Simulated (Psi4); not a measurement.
# B2PLYP/def2-SVP (core potential, density fitting for correlation) run of CHClInNO (SMILES O=C=[N][InH][Cl])

Aim: the vertical singlet–triplet gap of CHClInNO at B2PLYP/def2-SVP (core potential, density fitting for correlation), from 2 runs. Input form: a Python script.

The calculation is run with Psi4 1.11.

5 further runs of the same task are left out: 5 that didn't finish. Runs told in other sessions of the task aren't counted.

## (1) The molecule

CHClInNO: 6 atoms, total charge 0, spin state singlet. SMILES: `O=C=[N][InH][Cl]`. The coordinates come from a PBE0-D4/def2-TZVP relaxation. This is one conformer, not always the lowest.

Bond lengths: O1–C2 1.166 Å, C2–N3 1.205 Å, N3–In4 2.019 Å, In4–Cl5 2.315 Å, In4–H6 1.687 Å. Angles: O1–C2–N3 176.3°, C2–N3–In4 136.4°, N3–In4–Cl5 111.3°, N3–In4–H6 123.4°, Cl5–In4–H6 125.3°.

## (2) The energy at B2PLYP/def2-SVP (core potential, density fitting for correlation)

Input file calc.py:

```python
import psi4

psi4.set_memory(2200000000)
psi4.set_num_threads(1)
psi4.core.set_output_file('run.log', False)

mol = psi4.geometry("""
O      3.07647413    -4.38492050     0.10979309
C      1.69432844    -2.77959816     0.71677312
N      0.25832556    -1.18466931     1.47795480
In    -1.40633418     1.94244948     0.05914843
Cl    -0.23999522     2.61160150    -4.10448514
H     -3.38279874     3.79513698     1.74081571
units bohr
symmetry c1
""")

psi4.set_options({
    'puream': True,
    'e_convergence': 1e-09,
    'd_convergence': 1e-08,
    'scf_type': 'pk',
    'dft_radial_points': 99,
    'dft_spherical_points': 590,
    'num_frozen_docc': 12,
})

result = psi4.energy('b2plyp/def2-SVP')
print('E =', round(result, 9))
```

The run is started by

```
$ python calc.py
```

run.log:

```text
[...]
    !!!  WARNING: ECP capability is in beta. Please check occupations closely.  !!!
[...]
  Running in c1 symmetry.
[...]
  Nuclear repulsion =  275.012339050087462
[...]
  Multiplicity = 1
[...]
  Nalpha       = 30
  Nbeta        = 30
[...]
    Number of basis functions: 91
[...]
   @RKS iter   1:  -817.81653801864786   -1.37020e+00   7.42294e-03 DIIS/ADIIS
[...]
   @RKS iter  13:  -818.00820524707831   -1.59162e-12   2.49614e-09 DIIS
[...]
    Orbital Energies [Eh]
    ---------------------
    Doubly Occupied:
       1A   -102.867224     2A    -19.767110     3A    -14.854526
       4A    -10.768771     5A     -9.899856     6A     -7.544487
       7A     -7.540486     8A     -7.539946     9A     -5.025048
      10A     -3.372357    11A     -3.365227    12A     -3.362995
      13A     -1.233422    14A     -1.044421    15A     -0.957247
      16A     -0.932037    17A     -0.931606    18A     -0.930881
      19A     -0.929042    20A     -0.881785    21A     -0.603824
      22A     -0.571091    23A     -0.531642    24A     -0.528626
      25A     -0.463508    26A     -0.410880    27A     -0.382307
      28A     -0.373464    29A     -0.353851    30A     -0.352670
[...]
  @RKS Final Energy:  -818.00820524707831
   => Energetics <=
    Nuclear Repulsion Energy =            275.0123390500874621
    One-Electron Energy =               -1746.7795905840530395
    Two-Electron Energy =                 685.4888812879398756
    DFT Exchange-Correlation Energy =     -31.7298350010527663
    Empirical Dispersion Energy =           0.0000000000000000
    VV10 Nonlocal Energy =                  0.0000000000000000
    Total Energy =                       -818.0082052470783083
[...]
 Multipole Moments:
 ------------------------------------------------------------------------------------
     Multipole            Electronic (a.u.)      Nuclear  (a.u.)        Total (a.u.)
 ------------------------------------------------------------------------------------
 L = 1.  Multiply by 2.5417464519 to convert [e a0] to [Debye]
 Dipole X            :        -31.6834389           30.7718920           -0.9115469
 Dipole Y            :         33.6959189          -32.7410953            0.9548237
 Dipole Z            :         19.5260384          -18.9400144            0.5860240
 Magnitude           :                                                    1.4443095
[...]
```

Standard output:

```text
E = -818.234955452
```

Run time: 11 s. Hardware: 1 thread of AMD EPYC 7R43 (Zen 3), shared host; peak memory 0.95 GiB.

## (3) The triplet at the same level

Input file run.py:

```python
import psi4

psi4.set_memory('2200 MB')
psi4.set_num_threads(1)
psi4.core.set_output_file('psi4.out', False)

m = psi4.geometry("""
0 3
O      1.628000    -2.320400     0.058100
C      0.896600    -1.470900     0.379300
N      0.136700    -0.626900     0.782100
In    -0.744200     1.027900     0.031300
Cl    -0.127000     1.382000    -2.172000
H     -1.790100     2.008300     0.921200
symmetry c1
""")

options = {'basis': 'def2-SVP', 'reference': 'uks', 'puream': True, 'e_convergence': 1e-09, 'd_convergence': 1e-08, 'scf_type': 'pk', 'dft_radial_points': 99, 'dft_spherical_points': 590, 'num_frozen_docc': 12, 'maxiter': 100}
psi4.set_options(options)

e_tot = psi4.energy("B2PLYP", molecule=m)
print(f'B2PLYP energy: {e_tot:.10f} Eh')
```

The run is started by

```
$ python run.py
```

psi4.out:

```text
[...]
    !!!  WARNING: ECP capability is in beta. Please check occupations closely.  !!!
[...]
  Running in c1 symmetry.
[...]
  Nuclear repulsion =  275.012338807376409
[...]
  Multiplicity = 3
[...]
  Nalpha       = 31
  Nbeta        = 29
[...]
    Number of basis functions: 91
[...]
   @UKS iter   1:  -817.54682470710509   -1.09621e+00   7.68380e-03 ADIIS/DIIS
[...]
   @UKS iter  43:  -817.78961427798777   -2.83080e-11   7.20588e-09 DIIS
[...]
   @S^2 Observed:                2.017843741E+00
[...]
    Orbital Energies [Eh]
    ---------------------
    Alpha Occupied:
       1A   -102.966299     2A    -19.752750     3A    -14.837424
       4A    -10.749277     5A    -10.000553     6A     -7.655439
       7A     -7.639738     8A     -7.636166     9A     -4.989757
      10A     -3.332386    11A     -3.331408    12A     -3.327025
      13A     -1.220450    14A     -1.030672    15A     -1.029247
      16A     -0.903846    17A     -0.896727    18A     -0.895388
      19A     -0.890702    20A     -0.890230    21A     -0.596575
      22A     -0.565624    23A     -0.524914    24A     -0.517305
      25A     -0.515400    26A     -0.493088    27A     -0.461405
      28A     -0.443554    29A     -0.350840    30A     -0.340311
      31A     -0.152362
[...]
  @UKS Final Energy:  -817.78961427798777
   => Energetics <=
    Nuclear Repulsion Energy =            275.0123388073764090
    One-Electron Energy =               -1746.1532452106780511
    Two-Electron Energy =                 685.0723552105988574
    DFT Exchange-Correlation Energy =     -31.7210630852850031
    Empirical Dispersion Energy =           0.0000000000000000
    VV10 Nonlocal Energy =                  0.0000000000000000
    Total Energy =                       -817.7896142779877664
  UHF NO Occupations:
  HONO-2 :   29  A 1.9935595
  HONO-1 :   30  A 1.0000000
[...]
 Multipole Moments:
 ------------------------------------------------------------------------------------
     Multipole            Electronic (a.u.)      Nuclear  (a.u.)        Total (a.u.)
 ------------------------------------------------------------------------------------
 L = 1.  Multiply by 2.5417464519 to convert [e a0] to [Debye]
 Dipole X            :        -31.3118211           30.7718920           -0.5399290
 Dipole Y            :         34.0025871          -32.7410953            1.2614918
 Dipole Z            :         18.3470684          -18.9400144           -0.5929460
 Magnitude           :                                                    1.4948143
[...]
```

Standard output:

```text
B2PLYP energy: -818.0180286421 Eh
```

Wall time 47 s (1 thread of AMD EPYC 7R43 (Zen 3), shared host); peak memory 0.95 GiB.

## (4) Summary of results

Level: B2PLYP/def2-SVP (core potential, density fitting for correlation), 12 core orbitals frozen.

```
                                                         quantity          value
                                            singlet: total energy  -818.23496 Eh
                       singlet: HOMO energy (SCF part's orbitals)       -9.60 eV
                       singlet: LUMO energy (SCF part's orbitals)       -1.01 eV
                     singlet: HOMO–LUMO gap (SCF part's orbitals)        8.58 eV
                                            triplet: total energy  -818.01803 Eh
triplet: HOMO energy (SCF part's orbitals) (highest over α and β)       -4.15 eV
                                                    triplet: ⟨S²⟩          2.018
                 vertical energy of the triplet above the singlet       5.903 eV
```

What this shows: At this shape the triplet lies 5.90 eV (136 kcal/mol) above the singlet.
